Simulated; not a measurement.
# Ni (fcc type): how the settings move a single-point run

How sensitive is a single-point run of Ni (fcc type) to its settings? A reference run comes first, then one run with altered input.

Computed with an electronic-structure code (reference: DFT, PBE, all-electron LAPW, scalar-relativistic, unless a step's input says otherwise).

1 further run of the same task is left out (it didn't finish).

## Step 1: Starting point

Symmetry: Fm-3m, No. 225, cubic system. The conventional cell has a = 3.519 Å, b = 3.519 Å, c = 3.519 Å, α = 90.00°, β = 90.00°, γ = 90.00°. Ni (site symmetry m-3m) is surrounded by 12 Ni at 2.49 Å.

As a file:

```
CELL_PARAMETERS angstrom
0.00000 1.75931 -1.75931
-1.75931 0.00000 1.75931
3.51862 3.51862 3.51862
ATOMIC_POSITIONS crystal
Ni 0.00000 0.00000 0.00000
Ni 0.33333 0.66667 0.33333
Ni 0.66667 0.33333 0.66667
```

## Step 2: Reference

The input, input.yaml:

```yaml
crystal:
  lattice:
    - [0.0, 1.7593077719, -1.7593077719]
    - [-1.7593077719, 0.0, 1.7593077719]
    - [3.5186155437, 3.5186155437, 3.5186155437]
  atoms:
    - { symbol: Ni, position: [0.0, 0.0, 0.0], spin: 1.0 }
    - { symbol: Ni, position: [0.333333333, 0.666666667, 0.333333333], spin: 1.0 }
    - { symbol: Ni, position: [0.666666667, 0.333333333, 0.666666667], spin: 1.0 }
magnetization:
  spin_polarized: true
kpoints:
  mp_grid: { grid: [19, 19, 7] }
scf:
  occupations: { method: fermi_dirac, width: 0.05 }
hamiltonian:
  xc: pbe
  pseudopotentials: { kind: all_electron, lapw: { basis_error: 0.001 } }
output:
  forces: true
  stress: true
  eigenvalues: true
```

Command:

```
$ dft run input.yaml --threads 4 --pin off --max-ram 12288MiB --backend cpu --events-out ev --progress --plain --runs-dir out
```

The main lines of its log:

```text
[...]
Basis set: ecut = 310.46318821080735 eV, 425 PW (Γ), exchange–correlation at level 2
[...]
Magnetic group: BNS 225.116 (UNI 1618), of the structure as read, at distance tolerance 3.2e-5 Å
k-points: 250 of 2527
[...]
SCF iter   1: F=—  HF=-124148.547348 eV  |F-HF|=—  |Δ(HF+E_count)|=         —  Δρ=1.61e-2 (↑1.54e-2 ↓1.61e-2)  dr2=5.26e-3  dr2_m=7.29e-2  M=2.026 μB ∫|m|=2.173 μB  β_m=0.30  ethr=9.90e-6  ⟨swp⟩=3.6  Hψ=139760  notcnv=0
[...]
preconditioner: auto → Kerker (q_TF=auto, 2.967 Å⁻¹)  [metal: Δε(μ)=0.001 eV  Ē_g=10.569 eV  σ=0.050 eV  W_gap=0.01  n_scr=10 (ndim 8)  ℏωp=35.6 eV  f_vac=0.000  D(μ)=5.46/eV (n_scr^D=94)]
[...]
SCF iter   2: F=—  HF=-124148.566950 eV  |F-HF|=—  |Δ(HF+E_count)|=   1.96e-2  Δρ=1.15e-2 (↑1.12e-2 ↓1.15e-2)  dr2=2.86e-3  dr2_m=3.78e-2  M=2.004 μB ∫|m|=2.179 μB  β_m=0.64  ethr=9.75e-6  ⟨swp⟩=2.0  Hψ=48806  notcnv=0  defer=1
[...]
SCF iter   8: F=—  HF=-124148.597923 eV  |F-HF|=—  |Δ(HF+E_count)|=   2.61e-6  Δρ=6.05e-6 (↑6.05e-6 ↓5.68e-6)  dr2=3.92e-8  dr2_m=3.41e-10  M=1.937 μB ∫|m|=2.217 μB  β_m=0.96  ethr=1.21e-10  ⟨swp⟩=3.0  Hψ=53549  notcnv=0
SCF iter   9: F=-124148.597924 eV  HF=-124148.597923 eV  |F-HF|=4.95e-10  |Δ(HF+E_count)|=   1.93e-8  Δρ=1.18e-6 (↑1.18e-6 ↓1.08e-6)  dr2=1.55e-9  dr2_m=5.78e-12  M=1.937 μB ∫|m|=2.217 μB  ethr=7.26e-11  ⟨swp⟩=2.0  Hψ=48794  notcnv=0
[...]
SCF converged after 9 iterations
Magnetization: 1.9366 μB (27.9683 up, 26.0317 down)
[...]
Free energy (F): -124148.597924 eV
[...]
E sigma→0 (E₀):  -124148.576684 eV
[...]
Fermi energy:    18.293253 eV
[...]
  P = ⅓ Tr σ = 0.0878 GPa (0.878 kbar)
[...]
```

It took 65 s on 4 threads of Arm Neoverse V2, shared host; peak memory 1.8 GiB.

## Step 3: Variant: lower_state_search light, xc lda

Edit input.yaml of step 2 so:

```diff
@@ -15,4 +15,5 @@
   occupations: { method: fermi_dirac, width: 0.05 }
+  lower_state_search: light
 hamiltonian:
-  xc: pbe
+  xc: lda
   pseudopotentials: { kind: all_electron, lapw: { basis_error: 0.001 } }
```

Command:

```
$ dft run input.yaml --threads 4 --pin off --max-ram 12288MiB --backend cpu --events-out ev --progress --plain --runs-dir out
```

Standard output:

```text
LAPW: plane waves up to 9.031 Å⁻¹, error target 1.0e-3 eV per atom; small_component_spin mean_spin; Ni in spheres of 1.244 Å, 18 of its electrons in bands, Dirac shells []
Engine: dft
Pseudopotentials: kind: all_electron
Pseudopotential: Ni, LAPW, valence charge 18, Koelling and Harmon's equation, gaussian nucleus
Functional definition: SPW92
  exchange = slater_x
  correlation = pw_c
Crystal: 3 atoms, lattice volume = 32.672 Å³
Basis set: ecut = 310.7483299985923 eV, 425 PW (Γ), exchange–correlation at level 2
Bands: 35, of which v1, the nominal top of the filled ones, is band 27 counted from 1 (26 counted from 0)
Symmetry: 36 space group operations
Space group: Fm-3m (ITA 225), of the structure as read, at distance tolerance 3.2e-5 Å
Magnetic group: BNS 225.116 (UNI 1618), of the structure as read, at distance tolerance 3.2e-5 Å
k-points: 250 of 2527
Non-local potential: Ni, projectors of the file, none
Initial density: superposition of atomic densities (chi_scale 0.1, normalization cell)
Starting moments: Σ|m| = 3 μB on 3 of 3 sites
Initial wavefunctions: plane waves of lowest kinetic energy (no species holds an atomic orbital)
Functional: x = slater, c = lda
iter 1 solved again at ethr=1.35e-5 eV; its pass at ethr=1.00e-1 eV (dr2=7.28e-3 eV) is discarded
SCF iter   1: F=—  HF=-123949.712140 eV  |F-HF|=—  |Δ(HF+E_count)|=         —  Δρ=1.77e-2 (↑1.66e-2 ↓1.77e-2)  dr2=7.16e-3  dr2_m=8.57e-2  M=1.953 μB ∫|m|=2.074 μB  β_m=0.30  ethr=1.35e-5  ⟨swp⟩=3.5  Hψ=137999  notcnv=0
Mixer restart at iter 1: flushing history
preconditioner: auto → Kerker (q_TF=auto, 2.967 Å⁻¹)  [metal: Δε(μ)=0.001 eV  Ē_g=10.587 eV  σ=0.050 eV  W_gap=0.00  n_scr=10 (ndim 8)  ℏωp=35.6 eV  f_vac=0.000  D(μ)=5.61/eV (n_scr^D=94)]
spin=Collinear: Kerker preconditioning applied to the charge; magnetization (m = ρ↑ − ρ↓) channel mixes plain (no charge-response kernel on spin).
SCF iter   2: F=—  HF=-123949.717744 eV  |F-HF|=—  |Δ(HF+E_count)|=   5.60e-3  Δρ=1.27e-2 (↑1.22e-2 ↓1.27e-2)  dr2=3.95e-3  dr2_m=4.53e-2  M=1.924 μB ∫|m|=2.064 μB  β_m=0.65  ethr=1.33e-5  ⟨swp⟩=2.0  Hψ=48800  notcnv=0
SCF iter   3: F=—  HF=-123949.769906 eV  |F-HF|=—  |Δ(HF+E_count)|=   5.22e-2  Δρ=2.71e-3 (↑1.96e-3 ↓2.71e-3)  dr2=2.84e-3  dr2_m=4.92e-4  M=1.814 μB ∫|m|=2.008 μB  β_m=0.47  ethr=7.32e-6  ⟨swp⟩=3.0  Hψ=57886  notcnv=0
iter 4 solved again at ethr=3.82e-7 eV; its pass at ethr=5.26e-6 eV (dr2=2.06e-4 eV) is discarded
SCF iter   4: F=—  HF=-123949.727163 eV  |F-HF|=—  |Δ(HF+E_count)|=   4.27e-2  Δρ=4.75e-4 (↑4.62e-4 ↓4.75e-4)  dr2=2.06e-4  dr2_m=3.32e-6  M=1.835 μB ∫|m|=2.033 μB  β_m=0.66  ethr=3.82e-7  ⟨swp⟩=2.0  Hψ=89844  notcnv=0
SCF iter   5: F=—  HF=-123949.727357 eV  |F-HF|=—  |Δ(HF+E_count)|=         —  Δρ=2.97e-4 (↑2.96e-4 ↓2.97e-4)  dr2=9.19e-5  dr2_m=6.66e-7  M=1.835 μB ∫|m|=2.034 μB  β_m=0.83  ethr=3.82e-7  ⟨swp⟩=2.0  Hψ=48795  notcnv=0
the basis was enlarged: its passes take 1.1 MiB over the memory plan, 4 of 4 planned eigensolver slots
SCF iter   6: F=—  HF=-123949.727361 eV  |F-HF|=—  |Δ(HF+E_count)|=   3.48e-6  Δρ=1.09e-4 (↑1.09e-4 ↓1.04e-4)  dr2=1.27e-5  dr2_m=1.84e-8  M=1.835 μB ∫|m|=2.035 μB  β_m=0.91  ethr=1.70e-7  ⟨swp⟩=2.0  Hψ=48795  notcnv=0
SCF iter   7: F=—  HF=-123949.727358 eV  |F-HF|=—  |Δ(HF+E_count)|=   2.10e-6  Δρ=2.88e-5 (↑2.88e-5 ↓2.87e-5)  dr2=9.65e-7  dr2_m=9.06e-10  M=1.835 μB ∫|m|=2.036 μB  β_m=0.95  ethr=2.36e-8  ⟨swp⟩=2.0  Hψ=48795  notcnv=0
SCF iter   8: F=—  HF=-123949.727358 eV  |F-HF|=—  |Δ(HF+E_count)|=   4.87e-8  Δρ=6.10e-6 (↑6.02e-6 ↓6.10e-6)  dr2=4.48e-8  dr2_m=9.93e-11  M=1.836 μB ∫|m|=2.036 μB  β_m=0.98  ethr=1.79e-9  ⟨swp⟩=2.0  Hψ=48795  notcnv=0
SCF iter   9: F=-123949.727358 eV  HF=-123949.727358 eV  |F-HF|=1.31e-10  |Δ(HF+E_count)|=   6.16e-9  Δρ=1.23e-6 (↑1.15e-6 ↓1.23e-6)  dr2=1.46e-9  dr2_m=2.22e-12  M=1.836 μB ∫|m|=2.036 μB  ethr=8.30e-11  ⟨swp⟩=2.0  Hψ=48795  notcnv=0
SCF 1 converged in 9 iterations: F = -123949.727358 eV  dr2 = 1.46e-9
SCF converged after 9 iterations
Magnetization: 1.8355 μB (27.9178 up, 26.0822 down)
Absolute magnetization: 2.0361 μB (∫|ρ↑−ρ↓|)
Spin contamination: 0.0136 ħ² per cell (⟨S²⟩ above its minimum at these occupations)
Per-site moments (μB) at R_I (Å): [(0.6306384974824191, 1.2440184371437895), (0.6306384974824191, 1.2440184371437895), (0.6306384974824191, 1.2440184371437895)]
Free energy (F): -123949.727358 eV
Harris-Foulkes:  -123949.727358 eV  (|F-HF|=1.31e-10)
Internal energy: -123949.681047 eV  (E = F + TS)
E sigma→0 (E₀):  -123949.704203 eV
Entropy (-TS):   -0.046312 eV (-15.437 meV/atom)
Fermi energy:    17.815017 eV
--- Per-component energies (eV) ---
  E_band       = -858.766311
  E_kinetic    = 125871.244163
  E_xc         = -4988.907144
  E_electrostatic = -244832.018065  (all electrons and nuclei)
  E_smearing   = -0.046312  (= −TS)
  E_closure    = 0.000000  (closes the sum)
  E_atoms      = -123925.051786  (free atoms, spherical and without spin; not in F)
  Σ components = -123949.727358   (vs F -123949.727358, Δ=0.00e0)
  Basis errors (estimates in eV, not in F): energy 2.0e-4 per atom: plane waves 1.7e-4 (1.2e-4 summed), levels above the bands 1.7e-96, relativity 2.6e-9, radial functions 2.7e-5, core shells 2.7e-10; eigenvalues (radial functions only) 2.1e-6; not estimated: angular momenta, meshes, grids; target (lapw.basis_error) 1.0e-3; muffin-tin radii Ni 1.244 Å
--- Forces (eV/Å), atoms counted from 1 ---
  atom   1  Ni     0.00000000     0.00000000     0.00000000
  atom   2  Ni     0.00000000     0.00000000     0.00000000
  atom   3  Ni     0.00000000     0.00000000     0.00000000
  max |Σ_I F_I| component: 3.89e-28 eV/Å
--- Stress (GPa, compression-positive) ---
      -17.198501       0.010165       0.010165
        0.010165     -17.198501       0.010165
        0.010165       0.010165     -17.198501
  P = ⅓ Tr σ = -17.1985 GPa (-171.985 kbar)
--- Band table (eV; the first three rows and the last of 500) ---
  k-point 0 ↑: bands = ["-84.9619", "-84.9357", "-84.9357", "-45.8105", "-45.8105", "-45.6676", "-45.6676", "-45.6676", "-45.6676", "-45.6432", "-45.6432", "-45.6420", "8.7143", "12.1612", "12.1612", "15.3946", "15.3946", "15.4180", "15.4180", "15.4186", "15.5570", "15.5570", "15.5570", "15.5570", "16.5817", "16.5817", "16.9257", "16.9257", "16.9257", "16.9257", "28.2355", "28.2355", "40.7311", "40.7311", "41.3589"]
  k-point 1 ↑: bands = ["-84.9611", "-84.9405", "-84.9316", "-45.8364", "-45.7795", "-45.6713", "-45.6713", "-45.6631", "-45.6631", "-45.6470", "-45.6440", "-45.6440", "8.8032", "11.4992", "12.6184", "15.1343", "15.3949", "15.4384", "15.4384", "15.4960", "15.4960", "15.6141", "15.6141", "15.9559", "16.5729", "16.5729", "16.7639", "16.7639", "17.0805", "17.0805", "26.2658", "30.4060", "40.3545", "41.0907", "41.1669"]
  k-point 2 ↑: bands = ["-84.9589", "-84.9457", "-84.9287", "-45.8551", "-45.7462", "-45.6741", "-45.6741", "-45.6616", "-45.6583", "-45.6583", "-45.6461", "-45.6461", "9.0672", "10.7641", "12.8506", "15.0846", "15.3289", "15.4475", "15.4475", "15.4941", "15.4941", "15.6444", "15.6444", "16.5517", "16.5517", "16.6296", "16.6296", "16.7285", "17.2003", "17.2003", "24.6200", "32.7158", "39.7831", "40.0811", "41.6013"]
  k-point 249 ↓: bands = ["-84.1429", "-84.1426", "-84.1411", "-45.0755", "-45.0739", "-45.0620", "-45.0256", "-45.0085", "-45.0079", "-44.9618", "-44.9532", "-44.9518", "14.6119", "14.6445", "14.6453", "14.8385", "14.8774", "14.9383", "15.4889", "15.5773", "15.6547", "16.9086", "16.9266", "17.0366", "17.8752", "17.9151", "17.9703", "22.2472", "22.5430", "23.6458", "24.6257", "24.8612", "24.9801", "30.0347", "31.4294"]
```

It took 76 s on 4 threads of Arm Neoverse V2, shared host; peak memory 1.8 GiB.

Total energies don't compare across a change of functional; the pressure goes from 0.1 to -17.2 GPa and the absolute moment goes from 2.22 to 2.04 μB. The search for lower states changed too.

## Step 4: Side by side

| run | ending | energy change | pressure (GPa) | abs. moment (μB) | force (eV/Å) | cycles | time |
| --- | --- | --- | --- | --- | --- | --- | --- |
| reference | converged | - | 0.1 | 2.22 | 0.00 | 9 | 65 s |
| 1: lower_state_search light, xc lda | converged | not comparable | -17.2 | 2.04 | 0.00 | 9 | 76 s |

Residual by cycle in the longest SCF loop of each run; runs are numbered as in the table. The quantity is the density residual dr2, in eV.

| cycle | reference | run 1 |
| --- | --- | --- |
| 1 | 0.00526 | 0.00716 |
| 2 | 0.00286 | 0.00395 |
| 3 | 0.00253 | 0.00284 |
| 4 | 1.8e-4 | 2.1e-4 |
| 5 | 6.6e-5 | 9.2e-5 |
| 6 | 1.1e-6 | 1.3e-5 |
| 7 | 6.5e-8 | 9.7e-7 |
| 8 | 3.9e-8 | 4.5e-8 |
| 9 | 1.6e-9 | 1.5e-9 |

**Reading.** After a change of functional the difference of the totals has no physical meaning; the pressure goes from 0.1 to -17.2 GPa and the absolute moment goes from 2.22 to 2.04 μB. The search for lower states changed too.
